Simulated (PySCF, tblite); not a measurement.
# C₃H₂F₆O: deprotonation

Aim: compute the deprotonation of C₃H₂F₆O (`OC(C(F)(F)F)C(F)(F)F`).

Programs: tblite 0.8.0 and PySCF 2.14.0, with routines of our own; each step states its level. All values are computed. Atoms count from 0.

## Step 1: The starting structure

12 atoms, charge 0, multiplicity 1; geometry from: start built from the parent or by distance geometry.

## Step 2: Optimising the geometry with GFN2-xTB

Job settings and geometry (Å):

```
{"job": {"kind": "relax", "xc": "GFN2-xTB", "basis": "xTB"}, "charge": 0, "multiplicity": 1}
O      0.040600     1.696900    -0.149700
C      0.033000     0.346100    -0.429900
C      1.322700    -0.330500     0.126400
F      2.391800     0.270200    -0.501900
F      1.359900    -0.287500     1.511600
F      1.246500    -1.649500    -0.278400
C     -1.140700    -0.393900     0.170000
F     -0.951900    -1.733500    -0.168900
F     -2.349500     0.078000    -0.254900
F     -1.154000    -0.310100     1.583900
H     -0.870400     2.097200    -0.150000
H      0.074400     0.215100    -1.510300
```

Launch:

```bash
$ OMP_NUM_THREADS=1 python redox_run.py task.json out
```

This one command runs all jobs of the session in turn.

Output:

```text
step      E/eV     max force
  0   -1085.01592    2.649
  1   -1085.44379    1.573
  2   -1085.62564    1.141
  3   -1085.66861    0.647
  4   -1085.69788    0.429
  5   -1085.71301    0.495
  6   -1085.73870    0.411
  7   -1085.75119    0.273
  8   -1085.75905    0.219
  9   -1085.76438    0.181
 10   -1085.76966    0.178
 11   -1085.77420    0.185
 12   -1085.77849    0.174
 13   -1085.78229    0.161
 14   -1085.78498    0.140
 15   -1085.78654    0.088
 16   -1085.78749    0.081
 17   -1085.78824    0.089
 18   -1085.78897    0.084
 19   -1085.78974    0.086
 20   -1085.79054    0.074
 21   -1085.79115    0.062
 22   -1085.79146    0.043
 23   -1085.79162    0.037
 24   -1085.79175    0.040
 25   -1085.79193    0.043
 26   -1085.79215    0.045
 27   -1085.79235    0.041
 28   -1085.79253    0.034
 29   -1085.79269    0.030
 30   -1085.79286    0.041
 31   -1085.79305    0.041
 32   -1085.79326    0.049
 33   -1085.79349    0.047
 34   -1085.79370    0.035
 35   -1085.79390    0.033
 36   -1085.79408    0.041
 37   -1085.79428    0.049
 38   -1085.79447    0.042
 39   -1085.79461    0.032
 40   -1085.79474    0.033
 41   -1085.79487    0.040
 42   -1085.79501    0.045
 43   -1085.79512    0.027
 44   -1085.79519    0.018
 45   -1085.79524    0.020
 46   -1085.79528    0.025
 47   -1085.79533    0.025
 48   -1085.79541    0.022
 49   -1085.79550    0.029
 50   -1085.79559    0.043
 51   -1085.79573    0.045
 52   -1085.79588    0.050
 53   -1085.79604    0.043
 54   -1085.79618    0.034
 55   -1085.79631    0.038
 56   -1085.79643    0.029
 57   -1085.79654    0.031
 58   -1085.79662    0.023
 59   -1085.79670    0.028
 60   -1085.79679    0.035
 61   -1085.79692    0.040
 62   -1085.79712    0.040
 63   -1085.79733    0.043
 64   -1085.79746    0.047
 65   -1085.79752    0.018
 66   -1085.79758    0.018
 67   -1085.79761    0.014
 68   -1085.79765    0.013
 69   -1085.79768    0.016
 70   -1085.79775    0.023
 71   -1085.79785    0.027
 72   -1085.79800    0.030
 73   -1085.79818    0.033
 74   -1085.79843    0.037
 75   -1085.79870    0.042
 76   -1085.79898    0.056
 77   -1085.79925    0.033
 78   -1085.79939    0.056
 79   -1085.79951    0.025
 80   -1085.79957    0.015
 81   -1085.79963    0.015
 82   -1085.79964    0.005
```

Along the way: (not every step is listed)

```csv
step,energy from step 0 (eV),largest force (eV/Å)
0,0.0000,2.6494
1,-0.4279,1.5727
2,-0.6097,1.1413
3,-0.6527,0.6469
4,-0.6820,0.4292
5,-0.6971,0.4951
6,-0.7228,0.4106
7,-0.7353,0.2735
8,-0.7431,0.2192
14,-0.7691,0.1397
20,-0.7746,0.0736
26,-0.7762,0.0449
32,-0.7773,0.0489
38,-0.7785,0.0419
44,-0.7793,0.0176
50,-0.7797,0.0429
56,-0.7805,0.0295
62,-0.7812,0.0403
68,-0.7817,0.0130
74,-0.7825,0.0366
77,-0.7833,0.0332
78,-0.7835,0.0560
79,-0.7836,0.0255
80,-0.7836,0.0149
81,-0.7837,0.0152
82,-0.7837,0.0051
```

Distances of close pairs at the start and the end, largest changes first:

```csv
bond,before (Å),after (Å),change (Å)
C6–F9,1.416,1.327,-0.090
C6–F7,1.395,1.333,-0.062
C2–F4,1.386,1.325,-0.061
C2–F3,1.378,1.332,-0.046
C2–F5,1.382,1.337,-0.045
C1–C6,1.512,1.545,+0.034
O0–H10,0.995,0.967,-0.028
C6–F8,1.365,1.344,-0.021
```

The end geometry stands in the next job.

## Step 3: Harmonic vibrations with GFN2-xTB

Job settings and geometry (Å):

```
{"job": {"kind": "ir", "xc": "GFN2-xTB", "basis": "xTB"}, "charge": 0, "multiplicity": 1}
O      0.015195     1.647810    -0.041928
C      0.033850     0.308155    -0.397440
C      1.354439    -0.279176     0.137786
F      2.391284     0.237653    -0.520069
F      1.535132    -0.041424     1.429060
F      1.399025    -1.603568    -0.041535
C     -1.180900    -0.455750     0.176232
F     -1.326717    -1.653141    -0.390070
F     -2.295643     0.244636    -0.094613
F     -1.135089    -0.625452     1.491181
H     -0.813615     2.068645    -0.309910
H      0.025433     0.150240    -1.490747
```

Output:

```text
mode    cm-1     km/mol
  1      28.8      0.01
  2      62.6      1.50
  3     123.3      2.23
  4     195.4      1.19
  5     220.6      3.66
  6     267.4     20.77
  7     300.1    132.50
  8     311.6      2.37
  9     333.1     34.19
 10     420.0     15.50
 11     461.9     40.01
 12     473.7     14.42
 13     490.0      5.63
 14     558.7      3.09
 15     608.7     62.79
 16     666.5     24.40
 17     817.9     22.04
 18     863.5     27.09
 19    1040.1    201.13
 20    1076.2     27.60
 21    1107.7    307.40
 22    1118.1    431.74
 23    1136.5    176.89
 24    1149.8    239.82
 25    1198.3    265.73
 26    1213.5     26.01
 27    1271.0     29.93
 28    1321.0     71.06
 29    2857.5     16.82
 30    3485.0     51.39
ZPE 150.601  H(298)-E 178.820  G(298)-E 58.790 kJ/mol  S 402.58 J/(mol K)
```

Which atoms move in the most intense modes:

```csv
cm⁻¹,km/mol,atoms
300,132.5,H10 59 %
1040,201.1,"C6 38 %, C2 17 %, H11 15 %, F8 12 %"
1108,307.4,"C2 48 %, C6 26 %, F3 11 %"
1118,431.7,"C6 42 %, C2 23 %, F7 13 %"
1136,176.9,"C2 25 %, C1 22 %, H10 17 %, O0 13 %"
1150,239.8,"C6 36 %, C1 17 %, C2 15 %, O0 11 %"
1198,265.7,"C2 33 %, C6 20 %, C1 15 %, H11 12 %"
1321,71.1,"C1 31 %, H10 30 %, H11 26 %"
```

## Step 4: Optimising the geometry at PBE0-D3(BJ)/ma-def2-SVP

The job, as its differences from that of step 3:

```diff
@@ -1,2 +1,2 @@
-{"job": {"kind": "ir", "xc": "GFN2-xTB", "basis": "xTB"}, "charge": 0, "multiplicity": 1}
+{"job": {"xc": "PBE0", "basis": "ma-def2-SVP", "d3": "d3bj", "grid": 1, "kind": "geom"}, "charge": 0, "multiplicity": 1}
 O      0.015195     1.647810    -0.041928
```

Output:

```text
step   0  E = -788.48913717  max force = 0.009297
step   1  E = -788.48961933  max force = 0.005896
step   2  E = -788.48992605  max force = 0.002042
step   3  E = -788.49006798  max force = 0.001659
step   4  E = -788.49015742  max force = 0.001434
step   5  E = -788.49018956  max force = 0.000973
step   6  E = -788.49019743  max force = 0.000390
optimisation converged
```

Run time: 3.1 min. Hardware: 1 thread of Arm Neoverse N1, shared host; peak memory 0.76 GiB.

Step by step:

```csv
step,energy from step 0 (eV),largest force component (eV/Å)
0,0.0000,0.4781
1,-0.0131,0.3032
2,-0.0215,0.1050
3,-0.0253,0.0853
4,-0.0278,0.0737
5,-0.0286,0.0500
6,-0.0289,0.0201
```

Close pairs (by a distance rule), those that changed most:

```csv
bond,before (Å),after (Å),change (Å)
C1–C2,1.541,1.533,-0.008
C1–C6,1.545,1.538,-0.008
O0–H10,0.967,0.963,-0.004
C6–F7,1.333,1.329,-0.004
O0–C1,1.386,1.383,-0.003
C2–F5,1.337,1.334,-0.003
C1–H11,1.105,1.107,+0.002
C6–F9,1.327,1.325,-0.002
```

The end geometry stands in the next job.

```csv
at the end point,value
point group (found at 0.08 Å tolerance),C1
"rotational constants (GHz, main isotopes)","2.116, 1.053, 0.932"
dipole moment (D),2.61
```

## Step 5: Harmonic vibrations (C3H2F6O): PBE0-D3(BJ)/ma-def2-SVP

Job settings and geometry (Å):

```
{"job": {"xc": "PBE0", "basis": "ma-def2-SVP", "d3": "d3bj", "grid": 2, "kind": "hessian"}, "charge": 0, "multiplicity": 1}
O     -0.312109     1.508986     0.512288
C     -0.105320     0.371159    -0.246234
C      1.393090     0.051851    -0.179927
F      2.078881     1.037682    -0.754423
F      1.826780    -0.083125     1.065846
F      1.659015    -1.074838    -0.843298
C     -1.009143    -0.781718     0.221588
F     -0.989634    -1.798903    -0.633449
F     -2.269701    -0.315030     0.269599
F     -0.700590    -1.233650     1.428181
H     -1.229076     1.792530     0.428033
H     -0.335073     0.515476    -1.319501
```

Output:

```text
coarse grid: 12104 points
cycle   1  E = -788.1138784017  dE =  1.849e+00  |g| = 1.234e+00  |ddm| = 4.191e+00
cycle   2  E = -787.7974224453  dE =  3.165e-01  |g| = 1.879e+00  |ddm| = 3.012e+00
cycle   3  E = -788.3813261475  dE = -5.839e-01  |g| = 8.940e-02  |ddm| = 1.880e+00
cycle   4  E = -788.3823733634  dE = -1.047e-03  |g| = 5.057e-02  |ddm| = 1.439e-01
cycle   5  E = -788.3828290044  dE = -4.556e-04  |g| = 1.261e-02  |ddm| = 5.711e-02
cycle   6  E = -788.3828523156  dE = -2.331e-05  |g| = 3.458e-03  |ddm| = 1.423e-02
cycle   7  E = -788.3828546228  dE = -2.307e-06  |g| = 4.182e-04  |ddm| = 4.196e-03
final grid: 125200 points
cycle   8  E = -788.4900991202  dE = -4.267e-05  |g| = 8.998e-03  |ddm| = 5.579e-02
cycle   9  E = -788.4900837001  dE =  1.542e-05  |g| = 1.316e-02  |ddm| = 2.066e-02
cycle  10  E = -788.4901136670  dE = -2.997e-05  |g| = 3.824e-04  |ddm| = 1.205e-02
cycle  11  E = -788.4901136883  dE = -2.126e-08  |g| = 2.366e-04  |ddm| = 7.181e-04
cycle  12  E = -788.4901136985  dE = -1.015e-08  |g| = 6.371e-05  |ddm| = 2.971e-04
cycle  13  E = -788.4901136991  dE = -6.446e-10  |g| = 1.399e-05  |ddm| = 6.455e-05
cycle  14  E = -788.4901136991  dE = -2.910e-11  |g| = 3.310e-06  |ddm| = 1.947e-05
converged SCF energy = -788.4901136991

mode    cm-1
  1      40.1
  2      86.1
  3     154.1
  4     228.8
  5     250.9
  6     274.8
  7     302.8
  8     333.8
  9     360.2
 10     470.8
 11     525.4
 12     545.9
 13     561.5
 14     622.6
 15     697.6
 16     753.7
 17     867.0
 18     915.2
 19    1128.5
 20    1190.6
 21    1201.3
 22    1219.7
 23    1250.3
 24    1268.2
 25    1312.9
 26    1335.1
 27    1404.6
 28    1458.7
 29    3055.8
 30    3884.4
ZPE 165.692  H(298)-E 192.096  G(298)-E 75.659 kJ/mol  S 390.53 J/(mol K)
```

It took 25 min on 1 thread of Arm Neoverse N1, shared host; peak memory 3 GiB.

Zero-point energy 165.69 kJ/mol (xTB gave 150.60).

## Step 6: Single point (C3H2F6O): wB97X-D3(BJ)/ma-def2-SVP

Geometry: PBE0-D3(BJ)/ma-def2-SVP.

The job, as its differences from that of step 5:

```diff
@@ -1,2 +1,2 @@
-{"job": {"xc": "PBE0", "basis": "ma-def2-SVP", "d3": "d3bj", "grid": 2, "kind": "hessian"}, "charge": 0, "multiplicity": 1}
+{"job": {"kind": "sp", "xc": "wB97X", "basis": "ma-def2-SVP", "d3": "d3bj", "grid": 2}, "charge": 0, "multiplicity": 1}
 O     -0.312109     1.508986     0.512288
```

Output:

```text
coarse grid: 12104 points
cycle   1  E = -788.8628112217  dE =  2.089e+00  |g| = 1.383e+00  |ddm| = 4.032e+00
cycle   2  E = -788.8605008434  dE =  2.310e-03  |g| = 1.508e+00  |ddm| = 2.742e+00
cycle   3  E = -789.2218098571  dE = -3.613e-01  |g| = 8.407e-02  |ddm| = 1.356e+00
cycle   4  E = -789.2230403610  dE = -1.231e-03  |g| = 2.645e-02  |ddm| = 1.162e-01
cycle   5  E = -789.2231950498  dE = -1.547e-04  |g| = 8.640e-03  |ddm| = 4.456e-02
cycle   6  E = -789.2232086807  dE = -1.363e-05  |g| = 2.989e-03  |ddm| = 1.272e-02
cycle   7  E = -789.2232104359  dE = -1.755e-06  |g| = 6.495e-04  |ddm| = 4.847e-03
final grid: 125200 points
cycle   8  E = -789.3511224915  dE = -4.520e-05  |g| = 7.367e-03  |ddm| = 4.094e-02
cycle   9  E = -789.3511231223  dE = -6.307e-07  |g| = 7.224e-03  |ddm| = 1.040e-02
cycle  10  E = -789.3511311362  dE = -8.014e-06  |g| = 3.635e-04  |ddm| = 5.249e-03
cycle  11  E = -789.3511311630  dE = -2.673e-08  |g| = 1.424e-04  |ddm| = 6.098e-04
cycle  12  E = -789.3511311677  dE = -4.711e-09  |g| = 2.805e-05  |ddm| = 2.759e-04
converged SCF energy = -789.3511311677
```

It took 23 s on 1 thread of Arm Neoverse N1, shared host; peak memory 0.93 GiB.

## Step 7: Optimising the geometry with GFN2-xTB

This step treats C3HF6O−, `[O-]C(C(F)(F)F)C(F)(F)F`.

Job settings and geometry (Å):

```
{"job": {"kind": "relax", "xc": "GFN2-xTB", "basis": "xTB"}, "charge": -1, "multiplicity": 1}
O     -0.295900     1.502900     0.507000
C     -0.116000     0.379800    -0.269200
C      1.410500     0.044200    -0.176700
F      2.076400     1.052300    -0.775000
F      1.823600    -0.087000     1.077200
F      1.648000    -1.076600    -0.852100
C     -1.008700    -0.775900     0.210600
F     -0.978200    -1.789900    -0.628400
F     -2.260700    -0.321900     0.268400
F     -0.709900    -1.236300     1.433500
H     -0.342000     0.511500    -1.326400
```

Output:

```text
step      E/eV     max force
  0   -1078.16052    3.992
  1   -1078.47232    1.050
  2   -1078.51182    0.929
  3   -1078.55601    0.415
  4   -1078.56653    0.267
  5   -1078.57730    0.300
  6   -1078.58505    0.281
  7   -1078.59004    0.179
  8   -1078.59238    0.134
  9   -1078.59411    0.119
 10   -1078.59583    0.139
 11   -1078.59783    0.185
 12   -1078.59997    0.153
 13   -1078.60188    0.138
 14   -1078.60351    0.127
 15   -1078.60498    0.139
 16   -1078.60616    0.126
 17   -1078.60685    0.056
 18   -1078.60715    0.042
 19   -1078.60733    0.049
 20   -1078.60752    0.055
 21   -1078.60768    0.035
 22   -1078.60780    0.030
 23   -1078.60791    0.027
 24   -1078.60802    0.038
 25   -1078.60812    0.033
 26   -1078.60819    0.019
 27   -1078.60823    0.014
 28   -1078.60825    0.013
 29   -1078.60828    0.012
 30   -1078.60829    0.008
```

Relaxation path:

```csv
step,energy from step 0 (eV),largest force (eV/Å)
0,0.0000,3.9924
1,-0.3118,1.0498
2,-0.3513,0.9289
3,-0.3955,0.4153
4,-0.4060,0.2674
5,-0.4168,0.2995
6,-0.4245,0.2813
7,-0.4295,0.1790
8,-0.4319,0.1342
9,-0.4336,0.1191
10,-0.4353,0.1386
11,-0.4373,0.1848
12,-0.4395,0.1530
13,-0.4414,0.1376
14,-0.4430,0.1265
15,-0.4445,0.1394
16,-0.4456,0.1258
17,-0.4463,0.0560
18,-0.4466,0.0417
19,-0.4468,0.0488
20,-0.4470,0.0547
21,-0.4472,0.0346
22,-0.4473,0.0295
23,-0.4474,0.0270
24,-0.4475,0.0384
25,-0.4476,0.0330
26,-0.4477,0.0194
27,-0.4477,0.0137
28,-0.4477,0.0130
29,-0.4478,0.0124
30,-0.4478,0.0083
```

Distances of close pairs at the start and the end, largest changes first:

```csv
bond,before (Å),after (Å),change (Å)
O0–C1,1.377,1.274,-0.103
C1–H10,1.089,1.144,+0.055
C1–C6,1.537,1.584,+0.047
C6–F7,1.316,1.362,+0.045
C2–F5,1.330,1.362,+0.032
C1–C2,1.566,1.581,+0.015
C2–F4,1.327,1.341,+0.014
C6–F8,1.333,1.344,+0.011
```

The end geometry stands in the next job.

## Step 8: Vibrational analysis with GFN2-xTB

Job settings and geometry (Å):

```
{"job": {"kind": "ir", "xc": "GFN2-xTB", "basis": "xTB"}, "charge": -1, "multiplicity": 1}
O     -0.380306     1.584400     0.448747
C     -0.145972     0.527408    -0.223115
C      1.359691     0.047220    -0.174341
F      2.170844     0.954549    -0.753117
F      1.844670    -0.146469     1.060809
F      1.610682    -1.110293    -0.845941
C     -0.988394    -0.736976     0.225093
F     -0.917715    -1.786041    -0.640358
F     -2.298487    -0.442954     0.293866
F     -0.658325    -1.244943     1.425126
H     -0.349642     0.557329    -1.348026
```

Output:

```text
mode    cm-1     km/mol
  1       7.1      0.04
  2      63.2      3.69
  3     126.9      0.17
  4     190.4     11.95
  5     193.2     11.45
  6     235.5      3.48
  7     286.2      4.75
  8     310.5      0.11
  9     417.7     15.53
 10     460.0     28.72
 11     463.5     24.37
 12     474.7      3.23
 13     536.7      2.39
 14     610.2     64.96
 15     652.0      7.79
 16     750.3     75.42
 17     756.3     61.48
 18     994.9      2.92
 19    1021.1    280.68
 20    1038.5    382.16
 21    1089.6    353.13
 22    1115.5    140.50
 23    1148.9     73.65
 24    1224.8     22.56
 25    1317.8     21.23
 26    1337.1    559.35
 27    2368.3    369.63
ZPE 114.788  H(298)-E 142.672  G(298)-E 21.432 kJ/mol  S 406.64 J/(mol K)
```

The strongest bands and the atoms that carry them (share of the mass-weighted mode):

```csv
cm⁻¹,km/mol,atoms
750,75.4,"C1 64 %, F9 16 %"
1021,280.7,"C2 41 %, C6 26 %"
1038,382.2,"C6 40 %, C2 31 %"
1090,353.1,"C6 39 %, C2 37 %"
1116,140.5,"C6 36 %, C2 29 %"
1149,73.7,"C2 38 %, C6 33 %"
1337,559.4,"C1 57 %, O0 37 %"
2368,369.6,H10 95 %
```

## Step 9: Geometry optimisation at PBE0-D3(BJ)/ma-def2-SVP

This step treats C₃HF₆O−, `[O-]C(C(F)(F)F)C(F)(F)F`.

The job, as its differences from that of step 8:

```diff
@@ -1,2 +1,2 @@
-{"job": {"kind": "ir", "xc": "GFN2-xTB", "basis": "xTB"}, "charge": -1, "multiplicity": 1}
+{"job": {"xc": "PBE0", "basis": "ma-def2-SVP", "d3": "d3bj", "grid": 1, "kind": "geom"}, "charge": -1, "multiplicity": 1}
 O     -0.380306     1.584400     0.448747
```

Output:

```text
step   0  E = -787.93150971  max force = 0.024898
step   1  E = -787.93310076  max force = 0.005267
step   2  E = -787.93349116  max force = 0.003226
step   3  E = -787.93354164  max force = 0.001961
step   4  E = -787.93355173  max force = 0.000656
step   5  E = -787.93356447  max force = 0.001467
step   6  E = -787.93357354  max force = 0.002119
step   7  E = -787.93358967  max force = 0.002046
step   8  E = -787.93360109  max force = 0.000941
step   9  E = -787.93360540  max force = 0.000218
optimisation converged
```

Run time: 3.9 min. Hardware: 1 thread of Arm Neoverse N1, shared host; peak memory 0.84 GiB.

The steps of the relaxation:

```csv
step,energy from step 0 (eV),largest force component (eV/Å)
0,0.0000,1.2803
1,-0.0433,0.2708
2,-0.0539,0.1659
3,-0.0553,0.1008
4,-0.0556,0.0337
5,-0.0559,0.0754
6,-0.0562,0.1090
7,-0.0566,0.1052
8,-0.0569,0.0484
9,-0.0570,0.0112
```

Close pairs (by a distance rule), those that changed most:

```csv
bond,before (Å),after (Å),change (Å)
O0–C1,1.274,1.301,+0.026
C1–C6,1.584,1.559,-0.025
C1–C2,1.581,1.560,-0.021
C2–F3,1.348,1.344,-0.004
C6–F7,1.362,1.359,-0.003
C2–F5,1.362,1.359,-0.003
C6–F9,1.344,1.342,-0.003
C2–F4,1.341,1.342,+0.001
```

The end geometry stands in the next job.

```csv
at the end point,value
point group (found at 0.08 Å tolerance),Cs
"rotational constants (GHz, main isotopes)","2.136, 1.036, 0.923"
```

## Step 10: Harmonic vibrations (C₃HF₆O−, [O-]C(C(F)(F)F)C(F)(F)F): PBE0-D3(BJ)/ma-def2-SVP

Job settings and geometry (Å):

```
{"job": {"xc": "PBE0", "basis": "ma-def2-SVP", "d3": "d3bj", "grid": 2, "kind": "hessian"}, "charge": -1, "multiplicity": 1}
O     -0.309137     1.572214     0.418022
C     -0.103539     0.464914    -0.232334
C      1.387072     0.007411    -0.196022
F      2.168557     0.968630    -0.717023
F      1.848694    -0.234690     1.040700
F      1.657168    -1.109618    -0.920475
C     -1.023762    -0.699042     0.246690
F     -0.881097    -1.858336    -0.447144
F     -2.312924    -0.349318     0.096862
F     -0.860914    -1.018623     1.539605
H     -0.311119     0.468075    -1.355976
```

Output:

```text
coarse grid: 11480 points
cycle   1  E = -787.4459386800  dE =  1.665e+00  |g| = 1.409e+00  |ddm| = 4.051e+00
cycle   2  E = -785.7115423181  dE =  1.734e+00  |g| = 3.161e+00  |ddm| = 2.696e+01
cycle   3  E = -787.7653334192  dE = -2.054e+00  |g| = 5.447e-01  |ddm| = 2.625e+01
cycle   4  E = -787.8156262671  dE = -5.029e-02  |g| = 1.910e-01  |ddm| = 1.376e+00
cycle   5  E = -787.8216667383  dE = -6.040e-03  |g| = 2.600e-02  |ddm| = 3.156e-01
cycle   6  E = -787.8217837659  dE = -1.170e-04  |g| = 1.145e-02  |ddm| = 5.642e-02
cycle   7  E = -787.8218098465  dE = -2.608e-05  |g| = 2.659e-03  |ddm| = 2.950e-02
cycle   8  E = -787.8218110173  dE = -1.171e-06  |g| = 9.119e-04  |ddm| = 8.604e-03
final grid: 119832 points
cycle   9  E = -787.9335904759  dE = -3.921e-05  |g| = 1.068e-02  |ddm| = 5.780e-02
cycle  10  E = -787.9335585643  dE =  3.191e-05  |g| = 1.722e-02  |ddm| = 3.058e-02
cycle  11  E = -787.9336099022  dE = -5.134e-05  |g| = 1.525e-03  |ddm| = 2.750e-02
cycle  12  E = -787.9336103533  dE = -4.511e-07  |g| = 2.931e-04  |ddm| = 4.360e-03
cycle  13  E = -787.9336103683  dE = -1.496e-08  |g| = 5.793e-05  |ddm| = 8.619e-04
cycle  14  E = -787.9336103688  dE = -5.452e-10  |g| = 2.345e-05  |ddm| = 2.109e-04
cycle  15  E = -787.9336103689  dE = -1.166e-10  |g| = 4.633e-06  |ddm| = 3.921e-05
cycle  16  E = -787.9336103689  dE =  2.046e-12  |g| = 2.137e-06  |ddm| = 1.240e-05
converged SCF energy = -787.9336103689

mode    cm-1
  1      32.4
  2      86.2
  3     161.9
  4     233.5
  5     248.6
  6     285.3
  7     318.3
  8     346.5
  9     466.2
 10     522.8
 11     530.4
 12     549.1
 13     604.8
 14     693.1
 15     745.3
 16     838.1
 17     870.6
 18    1091.2
 19    1110.8
 20    1158.3
 21    1209.5
 22    1253.3
 23    1273.3
 24    1306.7
 25    1346.3
 26    1377.7
 27    2642.6
ZPE 127.419  H(298)-E 152.944  G(298)-E 37.823 kJ/mol  S 386.12 J/(mol K)
```

Wall time 21 min (1 thread of Arm Neoverse N1, shared host); peak memory 3 GiB.

Zero-point energy 127.42 kJ/mol (xTB gave 114.79).

## Step 11: Single point (C₃HF₆O−, [O-]C(C(F)(F)F)C(F)(F)F): wB97X-D3(BJ)/ma-def2-SVP

Geometry: PBE0-D3(BJ)/ma-def2-SVP.

The job, as its differences from that of step 10:

```diff
@@ -1,2 +1,2 @@
-{"job": {"xc": "PBE0", "basis": "ma-def2-SVP", "d3": "d3bj", "grid": 2, "kind": "hessian"}, "charge": -1, "multiplicity": 1}
+{"job": {"kind": "sp", "xc": "wB97X", "basis": "ma-def2-SVP", "d3": "d3bj", "grid": 2}, "charge": -1, "multiplicity": 1}
 O     -0.309137     1.572214     0.418022
```

Output:

```text
coarse grid: 11480 points
cycle   1  E = -788.2047019107  dE =  1.824e+00  |g| = 1.538e+00  |ddm| = 3.895e+00
cycle   2  E = -787.9264839678  dE =  2.782e-01  |g| = 2.048e+00  |ddm| = 5.796e+00
cycle   3  E = -788.6550189385  dE = -7.285e-01  |g| = 1.880e-01  |ddm| = 4.249e+00
cycle   4  E = -788.6601916481  dE = -5.173e-03  |g| = 9.118e-02  |ddm| = 3.644e-01
cycle   5  E = -788.6616863141  dE = -1.495e-03  |g| = 1.299e-02  |ddm| = 1.614e-01
cycle   6  E = -788.6617273296  dE = -4.102e-05  |g| = 4.076e-03  |ddm| = 2.671e-02
cycle   7  E = -788.6617325922  dE = -5.263e-06  |g| = 1.057e-03  |ddm| = 1.224e-02
final grid: 119832 points
cycle   8  E = -788.7935802585  dE = -4.580e-05  |g| = 7.217e-03  |ddm| = 4.526e-02
cycle   9  E = -788.7935792114  dE =  1.047e-06  |g| = 7.730e-03  |ddm| = 1.415e-02
cycle  10  E = -788.7935889908  dE = -9.779e-06  |g| = 5.736e-04  |ddm| = 1.017e-02
cycle  11  E = -788.7935890438  dE = -5.300e-08  |g| = 3.289e-04  |ddm| = 9.783e-04
cycle  12  E = -788.7935890640  dE = -2.021e-08  |g| = 6.730e-05  |ddm| = 8.184e-04
cycle  13  E = -788.7935890652  dE = -1.155e-09  |g| = 1.517e-05  |ddm| = 2.033e-04
converged SCF energy = -788.7935890652
```

It took 21 s on 1 thread of Arm Neoverse N1, shared host; peak memory 0.92 GiB.

(Part 1 of 2 ends here.)
